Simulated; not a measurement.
# k/cubic: the cell at several levels of theory, part 2 of 3

The system is k/cubic, cubic fluorite host, a generated structure that needn't be the ground state.

Plane waves.

## 3. Relaxation with r2SCAN

Start: the result of step 2.

input.yaml

```yaml
crystal:
  lattice:
    - [3.6237651462, 0.0, 0.0]
    - [0.0, 3.6237651462, 0.0]
    - [0.0, 0.0, 5.1239962565]
  atoms:
    - { symbol: Sn, position: [0.0, 0.0, 0.0] }
    - { symbol: O, position: [0.0, 0.5, 0.7487126366] }
    - { symbol: O, position: [0.0, 0.5, 0.2512873634] }
    - { symbol: Hf, position: [0.5, 0.5, 0.5] }
    - { symbol: O, position: [0.5, 0.0, 0.2512873634] }
    - { symbol: O, position: [0.5, 0.0, 0.7487126366] }
kpoints:
  mp_grid: { grid: [6, 6, 4] }
hamiltonian:
  xc: r2scan
scf:
  occupations: { method: fermi_dirac, width: 0.02 }
relax:
  f_tol: 0.005
  cell: {}
```

Command:

```sh
> dft run input.yaml --threads 2 --pin off --max-ram 29491MiB --backend cpu --events-out ev --progress --plain --runs-dir out
```

Standard output:

```text
Engine: dft, x86_64-unknown-linux-gnu
Pseudopotentials: kind: paw
Pseudopotential: Sn, paw, valence charge 14, recommended cutoff 500 eV (meta_gga), Sn.paw
Pseudopotential: O, paw, valence charge 6, recommended cutoff 500 eV (meta_gga), O.paw
Pseudopotential: Hf, paw, valence charge 26, recommended cutoff 500 eV (meta_gga), Hf.paw
Functional definition: r2SCAN
  parameter k0 = 0.174
  parameter k1 = 0.065
  parameter a1 = 4.9479
  exchange = r2scan_x(k0 = k0, k1 = k1, a1 = a1)
  correlation = r2scan_c
Crystal: 6 atoms, lattice volume = 67.287 Å³
Basis set: ecut = 500 eV, 1715 PW (Γ), exchange–correlation on 108×108×160 points (64 copies of the dense FFT grid, shifted against one another)
Bands: 39, of which v1, the nominal top of the filled ones, is band 32 counted from 1 (31 counted from 0)
Symmetry: 16 space group operations
Space group: P4/mmm (ITA 123), of the structure as read, at distance tolerance 4.1e-5 Å
k-points: 30 of 144
Non-local potential: Sn, projectors of the file, l = 0: 2, l = 1: 2, l = 2: 2, l = 3: 2
Non-local potential: O, projectors of the file, l = 0: 2, l = 1: 2, l = 2: 1
Non-local potential: Hf, projectors of the file, l = 0: 3, l = 1: 2, l = 2: 2, l = 3: 3
PAW form: soft (Blöchl's): semilocal exchange-correlation on the pseudo side does not see the compensation charge
PAW frozen core: Sn, regenerated for the run's functional (the file was generated under x = pbe(κ = 0.804, μ = 0.2195149727645171), c = pbe(β = 0.06672455060314922))
PAW frozen core: O, regenerated for the run's functional (the file was generated under x = pbe(κ = 0.804, μ = 0.2195149727645171), c = pbe(β = 0.06672455060314922))
PAW frozen core: Hf, regenerated for the run's functional (the file was generated under x = pbe(κ = 0.804, μ = 0.2195149727645171), c = pbe(β = 0.06672455060314922))
PAW one-centre angular grid: Sn, 590 points (default); XC on 249 of its mesh's 2787 points in the sphere
PAW one-centre angular grid: O, 302 points (default); XC on 160 Gauss nodes
PAW one-centre angular grid: Hf, 974 points (default); XC on 160 Gauss nodes
Initial density: superposition of atomic densities (neutral atoms: chi_scale 0, normalization atom), corrected by the library's trained network
Initial wavefunctions: pseudopotential atomic-orbital guess
Functional: x = r2scan, c = r2scan; τ floored in thin density (d = 2e-4 eV/Å³)
SCF iter   1: F=—  HF=-24051.222109 eV  |F-HF|=—  |Δ(HF+E_count)|=         —  Δρ=1.49e-2  dr2=1.48e-1  dr2_τ=3.57e-1  ethr=1.77e-3  ⟨swp⟩=6.0  Hψ=4265  notcnv=0  defer=1
preconditioner: auto → Resta (q_TF=auto, 2.706 Å⁻¹)  ε∞=4.4  [insulator: Δε(μ)=1.389 eV  Ē_g=19.353 eV  σ=0.020 eV  W_gap=1.00  n_scr=20 (ndim 8)  ℏωp=35.6 eV  f_vac=0.053  D(μ)=0.00/eV (n_scr^D=0)  ε∞_Penn≈4.4]
SCF iter   2: F=—  HF=-24051.328206 eV  |F-HF|=—  |Δ(HF+E_count)|=   1.06e-1  Δρ=7.23e-3  dr2=2.51e-2  dr2_τ=3.47e-3  ethr=2.31e-4  ⟨swp⟩=2.0  Hψ=2235  notcnv=0  defer=71
SCF iter   3: F=—  HF=-24051.327268 eV  |F-HF|=—  |Δ(HF+E_count)|=   9.38e-4  Δρ=3.37e-3  dr2=3.34e-3  dr2_τ=4.75e-4  ethr=3.91e-5  ⟨swp⟩=3.0  Hψ=2195  notcnv=0  defer=41
automatic band count: iteration 3 solves 38 bands in place of 39: the levels show a gap, and the empty bands left out lie too high to hold charge; the band table lists the bands solved (type scf.n_extra_bands for more)
SCF iter   4: F=—  HF=-24051.327150 eV  |F-HF|=—  |Δ(HF+E_count)|=   1.19e-4  Δρ=8.56e-4  dr2=5.33e-4  dr2_τ=1.05e-4  ethr=5.22e-6  ⟨swp⟩=2.0  Hψ=2151  notcnv=0  defer=41
SCF iter   5: F=—  HF=-24051.326914 eV  |F-HF|=—  |Δ(HF+E_count)|=   2.36e-4  Δρ=2.56e-4  dr2=3.47e-5  dr2_τ=2.86e-6  ethr=8.32e-7  ⟨swp⟩=2.0  Hψ=2028  notcnv=0  defer=41
SCF iter   6: F=—  HF=-24051.326925 eV  |F-HF|=—  |Δ(HF+E_count)|=   1.10e-5  Δρ=4.50e-5  dr2=1.17e-6  dr2_τ=1.33e-7  ethr=5.42e-8  ⟨swp⟩=2.0  Hψ=1833  notcnv=0  defer=41
SCF iter   7: F=—  HF=-24051.326925 eV  |F-HF|=—  |Δ(HF+E_count)|=   4.28e-7  Δρ=1.02e-5  dr2=1.19e-7  dr2_τ=6.01e-9  ethr=1.83e-9  ⟨swp⟩=2.0  Hψ=1985  notcnv=0  defer=41
SCF iter   8: F=-24051.326925 eV  HF=-24051.326925 eV  |F-HF|=3.75e-9  |Δ(HF+E_count)|=   2.07e-8  Δρ=3.01e-6  dr2=7.01e-9  dr2_τ=7.78e-10  ethr=1.56e-10  ⟨swp⟩=4.7  Hψ=4067  notcnv=0
SCF 1 converged in 8 iterations: F = -24051.326925 eV  dr2 = 7.01e-9
relax step   1: F+E_penalty+E_count = -24051.32692505 eV  Δ(F+E_penalty+E_count) = +0.000e0 eV  max|allowed force component| = 1.244e-1 eV/Å  Δτ_max = 0.0000 Å  P = -7.573 GPa  Ω = 67.287 Å³  (8 SCF iters, dr2 threshold 1.00e-7 eV, accepted)
Crystal: 6 atoms, lattice volume = 64.693 Å³
Basis set: ecut = 500 eV, 1675 PW (Γ), exchange–correlation on 108×108×160 points (64 copies of the dense FFT grid, shifted against one another)
Initial density: handed on by an earlier stage of this run
Initial wavefunctions: those handed on with the density
iter 1 solved again at ethr=4.75e-5 eV; its pass at ethr=3.10e-3 eV (dr2=3.04e-2 eV) is discarded
SCF iter   1: F=—  HF=-24051.329905 eV  |F-HF|=—  |Δ(HF+E_count)|=         —  Δρ=5.95e-3  dr2=3.03e-2  dr2_τ=8.21e-2  ethr=4.75e-5  ⟨swp⟩=2.0  Hψ=5633  notcnv=0
automatic band count: iteration 1 solves 37 bands in place of 39: the levels show a gap, and the empty bands left out lie too high to hold charge; the band table lists the bands solved (type scf.n_extra_bands for more)
preconditioner: auto → Resta (q_TF=auto, 2.723 Å⁻¹)  ε∞=4.8  [insulator: Δε(μ)=1.506 eV  Ē_g=18.618 eV  σ=0.020 eV  W_gap=1.00  n_scr=20 (ndim 8)  ℏωp=36.4 eV  f_vac=0.048  D(μ)=0.00/eV (n_scr^D=0)  ε∞_Penn≈4.8]
SCF iter   2: F=—  HF=-24051.385004 eV  |F-HF|=—  |Δ(HF+E_count)|=   5.51e-2  Δρ=3.17e-3  dr2=9.76e-3  dr2_τ=2.31e-4  ethr=4.74e-5  ⟨swp⟩=2.9  Hψ=1999  notcnv=0
SCF iter   3: F=—  HF=-24051.383512 eV  |F-HF|=—  |Δ(HF+E_count)|=   1.49e-3  Δρ=1.43e-3  dr2=1.26e-3  dr2_τ=1.13e-4  ethr=1.52e-5  ⟨swp⟩=2.3  Hψ=1918  notcnv=0
SCF iter   4: F=—  HF=-24051.382683 eV  |F-HF|=—  |Δ(HF+E_count)|=   8.29e-4  Δρ=5.67e-4  dr2=1.85e-4  dr2_τ=2.32e-5  ethr=1.97e-6  ⟨swp⟩=2.0  Hψ=2207  notcnv=0
SCF iter   5: F=—  HF=-24051.382725 eV  |F-HF|=—  |Δ(HF+E_count)|=   4.24e-5  Δρ=2.81e-4  dr2=5.90e-5  dr2_τ=4.68e-6  ethr=2.89e-7  ⟨swp⟩=2.0  Hψ=1756  notcnv=0
SCF iter   6: F=—  HF=-24051.382719 eV  |F-HF|=—  |Δ(HF+E_count)|=   6.80e-6  Δρ=1.99e-4  dr2=2.00e-5  dr2_τ=2.74e-6  ethr=9.21e-8  ⟨swp⟩=2.0  Hψ=2070  notcnv=0
SCF iter   7: F=—  HF=-24051.382715 eV  |F-HF|=—  |Δ(HF+E_count)|=   3.21e-6  Δρ=4.64e-5  dr2=1.27e-6  dr2_τ=6.43e-8  ethr=3.13e-8  ⟨swp⟩=2.0  Hψ=1461  notcnv=0
SCF iter   8: F=-24051.382715 eV  HF=-24051.382715 eV  |F-HF|=5.41e-8  |Δ(HF+E_count)|=   3.18e-8  Δρ=1.09e-5  dr2=7.45e-8  dr2_τ=2.76e-9  ethr=9.37e-10  ⟨swp⟩=4.9  Hψ=4042  notcnv=0
SCF 2 converged in 8 iterations: F = -24051.382715 eV  dr2 = 7.45e-8
relax step   2: F+E_penalty+E_count = -24051.38271533 eV  Δ(F+E_penalty+E_count) = -5.579e-2 eV  max|allowed force component| = 1.041e-2 eV/Å  Δτ_max = 0.0085 Å  P = +1.438 GPa  Ω = 64.693 Å³  energy of the carried Pulay correction = +1.416e-3 eV  (8 SCF iters, dr2 threshold 6.00e-7 eV, accepted)
Crystal: 6 atoms, lattice volume = 65.092 Å³
iter 1 solved again at ethr=1.42e-6 eV; its pass at ethr=3.10e-3 eV (dr2=9.12e-4 eV) is discarded
SCF iter   1: F=—  HF=-24051.382834 eV  |F-HF|=—  |Δ(HF+E_count)|=         —  Δρ=9.77e-4  dr2=8.37e-4  dr2_τ=1.92e-3  ethr=1.42e-6  ⟨swp⟩=2.0  Hψ=5448  notcnv=0
automatic band count: iteration 1 solves 37 bands in place of 39: the levels show a gap, and the empty bands left out lie too high to hold charge; the band table lists the bands solved (type scf.n_extra_bands for more)
preconditioner: auto → Resta (q_TF=auto, 2.721 Å⁻¹)  ε∞=4.8  [insulator: Δε(μ)=1.433 eV  Ē_g=18.553 eV  σ=0.020 eV  W_gap=1.00  n_scr=20 (ndim 8)  ℏωp=36.2 eV  f_vac=0.055  D(μ)=0.00/eV (n_scr^D=0)  ε∞_Penn≈4.8]
SCF iter   2: F=—  HF=-24051.384226 eV  |F-HF|=—  |Δ(HF+E_count)|=   1.39e-3  Δρ=5.05e-4  dr2=2.57e-4  dr2_τ=6.33e-6  ethr=1.31e-6  ⟨swp⟩=2.0  Hψ=1916  notcnv=0
SCF iter   3: F=—  HF=-24051.384186 eV  |F-HF|=—  |Δ(HF+E_count)|=   3.99e-5  Δρ=2.18e-4  dr2=3.04e-5  dr2_τ=2.46e-6  ethr=4.02e-7  ⟨swp⟩=2.0  Hψ=1731  notcnv=0
SCF iter   4: F=—  HF=-24051.384166 eV  |F-HF|=—  |Δ(HF+E_count)|=   2.09e-5  Δρ=9.05e-5  dr2=4.81e-6  dr2_τ=6.14e-7  ethr=4.75e-8  ⟨swp⟩=2.0  Hψ=2047  notcnv=0
SCF iter   5: F=—  HF=-24051.384166 eV  |F-HF|=—  |Δ(HF+E_count)|=   9.26e-7  Δρ=4.29e-5  dr2=1.39e-6  dr2_τ=9.95e-8  ethr=7.52e-9  ⟨swp⟩=2.0  Hψ=1702  notcnv=0
SCF iter   6: F=—  HF=-24051.384166 eV  |F-HF|=—  |Δ(HF+E_count)|=   1.01e-7  Δρ=3.54e-5  dr2=6.45e-7  dr2_τ=8.45e-8  ethr=9.37e-10  ⟨swp⟩=5.0  Hψ=4379  notcnv=0
SCF iter   7: F=-24051.384166 eV  HF=-24051.384166 eV  |F-HF|=2.34e-8  |Δ(HF+E_count)|=   1.21e-7  Δρ=8.83e-6  dr2=4.45e-8  dr2_τ=1.89e-9  ethr=9.37e-10  ⟨swp⟩=4.8  Hψ=3648  notcnv=0
SCF 3 converged in 7 iterations: F = -24051.384166 eV  dr2 = 4.45e-8
relax step   3: F+E_penalty+E_count = -24051.38416624 eV  Δ(F+E_penalty+E_count) = -1.451e-3 eV  max|allowed force component| = 3.542e-3 eV/Å  Δτ_max = 0.0007 Å  P = -0.094 GPa  Ω = 65.092 Å³  energy of the carried Pulay correction = +1.194e-3 eV  (7 SCF iters, dr2 threshold 6.00e-7 eV, accepted)
Crystal: 6 atoms, lattice volume = 65.079 Å³
iter 1 solved again at ethr=1.33e-8 eV; its pass at ethr=3.10e-3 eV (dr2=8.54e-6 eV) is discarded
SCF iter   1: F=—  HF=-24051.384116 eV  |F-HF|=—  |Δ(HF+E_count)|=         —  Δρ=1.76e-4  dr2=8.70e-6  dr2_τ=5.04e-5  ethr=1.33e-8  ⟨swp⟩=3.0  Hψ=5755  notcnv=0
automatic band count: iteration 1 solves 37 bands in place of 39: the levels show a gap, and the empty bands left out lie too high to hold charge; the band table lists the bands solved (type scf.n_extra_bands for more)
preconditioner: auto → Resta (q_TF=auto, 2.721 Å⁻¹)  ε∞=4.8  [insulator: Δε(μ)=1.440 eV  Ē_g=18.559 eV  σ=0.020 eV  W_gap=1.00  n_scr=20 (ndim 8)  ℏωp=36.2 eV  f_vac=0.055  D(μ)=0.00/eV (n_scr^D=0)  ε∞_Penn≈4.8]
SCF iter   2: F=—  HF=-24051.384146 eV  |F-HF|=—  |Δ(HF+E_count)|=   2.93e-5  Δρ=1.02e-4  dr2=2.92e-6  dr2_τ=2.02e-7  ethr=1.33e-8  ⟨swp⟩=2.0  Hψ=2070  notcnv=0
SCF iter   3: F=—  HF=-24051.384146 eV  |F-HF|=—  |Δ(HF+E_count)|=   9.84e-8  Δρ=1.68e-5  dr2=1.27e-7  dr2_τ=2.64e-8  ethr=4.56e-9  ⟨swp⟩=2.0  Hψ=1995  notcnv=0
SCF iter   4: F=-24051.384146 eV  HF=-24051.384146 eV  |F-HF|=2.18e-8  |Δ(HF+E_count)|=   8.24e-8  Δρ=1.01e-5  dr2=3.75e-8  dr2_τ=5.17e-9  ethr=1.24e-10  ⟨swp⟩=4.6  Hψ=4212  notcnv=0
SCF 4 converged in 4 iterations: F = -24051.384146 eV  dr2 = 3.75e-8
relax step   4: F+E_penalty+E_count = -24051.38414555 eV  Δ(F+E_penalty+E_count) = +2.070e-5 eV  max|allowed force component| = 2.703e-3 eV/Å  Δτ_max = 0.0002 Å  P = -0.038 GPa  Ω = 65.079 Å³  energy of the carried Pulay correction = +1.202e-3 eV  (4 SCF iters, dr2 threshold 7.93e-8 eV, rejected (line search))
Crystal: 6 atoms, lattice volume = 65.068 Å³
iter 1 solved again at ethr=3.87e-9 eV; its pass at ethr=3.10e-3 eV (dr2=2.48e-6 eV) is discarded
SCF iter   1: F=—  HF=-24051.384192 eV  |F-HF|=—  |Δ(HF+E_count)|=         —  Δρ=1.13e-4  dr2=2.58e-6  dr2_τ=1.87e-5  ethr=3.87e-9  ⟨swp⟩=3.0  Hψ=5781  notcnv=0
automatic band count: iteration 1 solves 37 bands in place of 39: the levels show a gap, and the empty bands left out lie too high to hold charge; the band table lists the bands solved (type scf.n_extra_bands for more)
preconditioner: auto → Resta (q_TF=auto, 2.721 Å⁻¹)  ε∞=4.8  [insulator: Δε(μ)=1.443 eV  Ē_g=18.560 eV  σ=0.020 eV  W_gap=1.00  n_scr=20 (ndim 8)  ℏωp=36.2 eV  f_vac=0.055  D(μ)=0.00/eV (n_scr^D=0)  ε∞_Penn≈4.8]
SCF iter   2: F=—  HF=-24051.384205 eV  |F-HF|=—  |Δ(HF+E_count)|=   1.28e-5  Δρ=6.62e-5  dr2=9.33e-7  dr2_τ=8.16e-8  ethr=3.87e-9  ⟨swp⟩=2.0  Hψ=2070  notcnv=0
SCF iter   3: F=—  HF=-24051.384205 eV  |F-HF|=—  |Δ(HF+E_count)|=   2.78e-8  Δρ=9.66e-6  dr2=2.99e-8  dr2_τ=7.02e-9  ethr=1.46e-9  ⟨swp⟩=2.0  Hψ=2010  notcnv=0
SCF iter   4: F=—  HF=-24051.384205 eV  |F-HF|=—  |Δ(HF+E_count)|=   2.42e-8  Δρ=4.51e-6  dr2=8.43e-9  dr2_τ=1.57e-9  ethr=4.68e-11  ⟨swp⟩=2.0  Hψ=2070  notcnv=0
SCF iter   5: F=—  HF=-24051.384205 eV  |F-HF|=—  |Δ(HF+E_count)|=   2.44e-9  Δρ=1.91e-6  dr2=1.91e-9  dr2_τ=1.96e-10  ethr=1.32e-11  ⟨swp⟩=2.0  Hψ=2026  notcnv=0
SCF iter   6: F=—  HF=-24051.384205 eV  |F-HF|=—  |Δ(HF+E_count)|=  1.82e-10  Δρ=1.41e-6  dr2=9.52e-10  dr2_τ=8.13e-11  ethr=2.98e-12  ⟨swp⟩=2.0  Hψ=1904  notcnv=0
SCF iter   7: F=-24051.384205 eV  HF=-24051.384205 eV  |F-HF|=1.09e-11  |Δ(HF+E_count)|=  6.18e-11  Δρ=2.66e-7  dr2=4.33e-11  dr2_τ=2.21e-12  ethr=1.00e-12  ⟨swp⟩=3.9  Hψ=4874  notcnv=0
SCF 5 converged in 7 iterations: F = -24051.384205 eV  dr2 = 4.33e-11
relax step   5: F+E_penalty+E_count = -24051.38420506 eV  Δ(F+E_penalty+E_count) = -3.882e-5 eV  max|allowed force component| = 1.625e-3 eV/Å  Δτ_max = 0.0001 Å  P = +0.002 GPa  Ω = 65.068 Å³  energy of the carried Pulay correction = +1.208e-3 eV  (7 SCF iters, accepted)
Initial wavefunctions: pseudopotential atomic-orbital guess (no wavefunctions were taken with the density)
iter 1 solved again at ethr=5.12e-8 eV; its pass at ethr=3.10e-3 eV (dr2=3.27e-5 eV) is discarded
SCF iter   1: F=—  HF=-24051.382874 eV  |F-HF|=—  |Δ(HF+E_count)|=         —  Δρ=1.11e-4  dr2=7.51e-7  dr2_τ=3.16e-6  ethr=5.12e-8  ⟨swp⟩=3.8  Hψ=7758  notcnv=0
preconditioner: auto → Resta (q_TF=auto, 2.721 Å⁻¹)  ε∞=4.5  [insulator: Δε(μ)=1.443 eV  Ē_g=19.445 eV  σ=0.020 eV  W_gap=1.00  n_scr=20 (ndim 8)  ℏωp=36.2 eV  f_vac=0.055  D(μ)=0.00/eV (n_scr^D=0)  ε∞_Penn≈4.5]
SCF iter   2: F=—  HF=-24051.382865 eV  |F-HF|=—  |Δ(HF+E_count)|=   8.83e-6  Δρ=5.80e-5  dr2=2.21e-7  dr2_τ=2.58e-7  ethr=1.17e-9  ⟨swp⟩=2.7  Hψ=2081  notcnv=0
SCF iter   3: F=—  HF=-24051.382865 eV  |F-HF|=—  |Δ(HF+E_count)|=   4.26e-7  Δρ=9.78e-6  dr2=1.58e-8  dr2_τ=9.48e-9  ethr=3.45e-10  ⟨swp⟩=2.0  Hψ=1860  notcnv=0
SCF iter   4: F=—  HF=-24051.382865 eV  |F-HF|=—  |Δ(HF+E_count)|=   1.50e-9  Δρ=1.75e-6  dr2=1.51e-9  dr2_τ=2.51e-10  ethr=2.47e-11  ⟨swp⟩=2.0  Hψ=2130  notcnv=0
SCF iter   5: F=—  HF=-24051.382865 eV  |F-HF|=—  |Δ(HF+E_count)|=  1.16e-10  Δρ=8.18e-7  dr2=2.91e-10  dr2_τ=4.03e-11  ethr=2.36e-12  ⟨swp⟩=2.0  Hψ=1558  notcnv=0
SCF iter   6: F=-24051.382865 eV  HF=-24051.382865 eV  |F-HF|=3.64e-12  |Δ(HF+E_count)|=  9.82e-11  Δρ=2.15e-7  dr2=2.04e-11  dr2_τ=4.53e-12  ethr=1.00e-12  ⟨swp⟩=5.0  Hψ=4453  notcnv=0
SCF 6 converged in 6 iterations: F = -24051.382865 eV  dr2 = 2.04e-11
relax step   6: F+E_penalty+E_count = -24051.38286511 eV  Δ(F+E_penalty+E_count) = +1.340e-3 eV  max|allowed force component| = 1.645e-3 eV/Å  Δτ_max = 0.0000 Å  P = +0.019 GPa  Ω = 65.068 Å³  stress off target by 2.36e-2 GPa  SCF on the basis re-selected at this cell (its energy is not comparable with the rows above)  (6 SCF iters)
basis re-selected at this cell: Δ(F+E_penalty+E_count) = +1.340e-3 eV, ΔP = +0.017 GPa vs the last step (what re-selecting the basis moved, of the pressure what is left beyond the Pulay correction that the steps carried, after the strain that the cell walked since its last selection, with what the two solves' SCF thresholds leave and, on support functions, any second-order correction that the steps lacked; it is no measure of the basis error at this ecutwfc). This SCF's stress stands 2.36e-2 GPa from its target on what of the cell is left free (relax.cell.stress_tol is 5.00e-2 GPa) and its largest allowed force component is 1.64e-3 eV/Å (relax.f_tol is 5.00e-3 eV/Å): within both
SCF converged after 6 iterations
Free energy (F): -24051.382865 eV
Harris-Foulkes:  -24051.382865 eV  (|F-HF|=3.64e-12)
Internal energy: -24051.382865 eV  (E = F + TS)
E sigma→0 (E₀):  -24051.382865 eV
Fermi energy:    14.332781 eV
--- Per-component energies (eV) ---
  E_band       = -25.655829
  E_kinetic    = 1319.693563
  E_local      = -7367.988071  (includes V_loc(G=0)·N_el)
  E_nonlocal   = -1086.905151
  E_hartree    = 3493.937893
  E_xc         = -949.585742
  E_vxc        = -817.264232  (∫ρ·V_xc dr)
  E_paw        = -11764.144789  (= ΣΔE_a)
  E_vpaw       = 891.993599  (= ΣTr[D̂ρ^β])
  E_aug_tail   = 0.004299  (compensation charges beyond the density's cutoff)
  E_vtau       = 46.934320  (kinetic-family band-sum trace: ∫τ·v_τ [+ j·A + Jᵃ·Aᵃ] dr)
  E_ewald      = -7697.323947
  E_core_change = 0.929078  (= ΣΔE_core)
  E_smearing   = -0.000000  (= −TS)
  E_closure    = -0.000000  (closes the sum)
  Σ components = -24051.382865   (vs F -24051.382865, Δ=0.00e0)
--- Forces (eV/Å), atoms counted from 1 ---
  atom   1  Sn    -0.00000000    -0.00000000     0.00000000
  atom   2  O     -0.00000000     0.00000000     0.00164481
  atom   3  O      0.00000000     0.00000000    -0.00164481
  atom   4  Hf     0.00000000     0.00000000     0.00000000
  atom   5  O      0.00000000     0.00000000    -0.00164481
  atom   6  O     -0.00000000     0.00000000     0.00164481
  max |Σ_I F_I| component: 6.94e-18 eV/Å
--- Stress (GPa, compression-positive) ---
        0.017345       0.000000      -0.000000
        0.000000       0.017345       0.000000
       -0.000000       0.000000       0.023603
  P = ⅓ Tr σ = 0.0194 GPa (0.194 kbar)
--- Relaxed structure (5 steps of the walk, 4 accepted, 1 SCFs on fresh bases) ---
  F+E_penalty+E_count = -24051.38286511 eV   max|allowed force component| = 1.645e-3 eV/Å   (the final SCF, on the basis selected at the relaxed cell)
  cell:  # Å, volume = 65.0680 Å³
    - [3.5829621061334165, -3.4317915026659996e-34, 0.0]
    - [-2.5738436269995e-34, 3.5829621061334165, 0.0]
    - [0.0, 0.0, 5.068545384104165]
  atoms:
    - { symbol: Sn, position: [-3.1313946522823406e-35, -2.629679486999535e-36, -1.1284964502567953e-19] }
    - { symbol: O, position: [-3.131394652282341e-35, 0.5, 0.7501966664778063] }
    - { symbol: O, position: [-4.7403432857754785e-36, 0.5, 0.24980333352219386] }
    - { symbol: Hf, position: [0.5, 0.5, 0.5000000000000001] }
    - { symbol: O, position: [0.5, 4.636540148130758e-36, 0.24980333352219386] }
    - { symbol: O, position: [0.5, -5.328561065762221e-36, 0.7501966664778063] }
```

It took 22 s on 2 threads of AMD EPYC 7R13 (Zen 3), shared host; peak memory 0.69 GiB.

Ionic steps:

| step | energy change (meV/atom) | largest force (eV/Å) | pressure (GPa) | volume (Å³/atom) |
| --- | --- | --- | --- | --- |
| 1 | 0.0 | 0.1244 | -7.57 | 11.214 |
| 2 | -9.3 | 0.0104 | 1.44 | 10.782 |
| 3 | -9.5 | 0.0035 | -0.09 | 10.849 |
| 4* | -9.5 | 0.0027 | -0.04 | 10.846 |
| 5 | -9.5 | 0.0016 | 0.00 | 10.845 |
| 6 | -9.3 | 0.0016 | 0.02 | 10.845 |

A star marks a trial step that the optimiser took back.

Step 6 solves the same cell on a plane-wave basis chosen anew, so the energy can jump there without a move.

The table lists every geometry solved, with passes on a fresh basis, whose energies don't compare exactly with the rows above.

|  | before | after | change |
| --- | --- | --- | --- |
| a (Å) | 3.624 | 3.583 | -1.13 % |
| c (Å) | 5.124 | 5.069 | -1.08 % |
| volume (Å³/atom) | 11.214 | 10.845 | -3.30 % |
| shortest distance (Å) | 2.215 | 2.194 | -0.97 % |
| space group | P4/mmm | P4/mmm | same |

(Continued in part 3 of 3.)
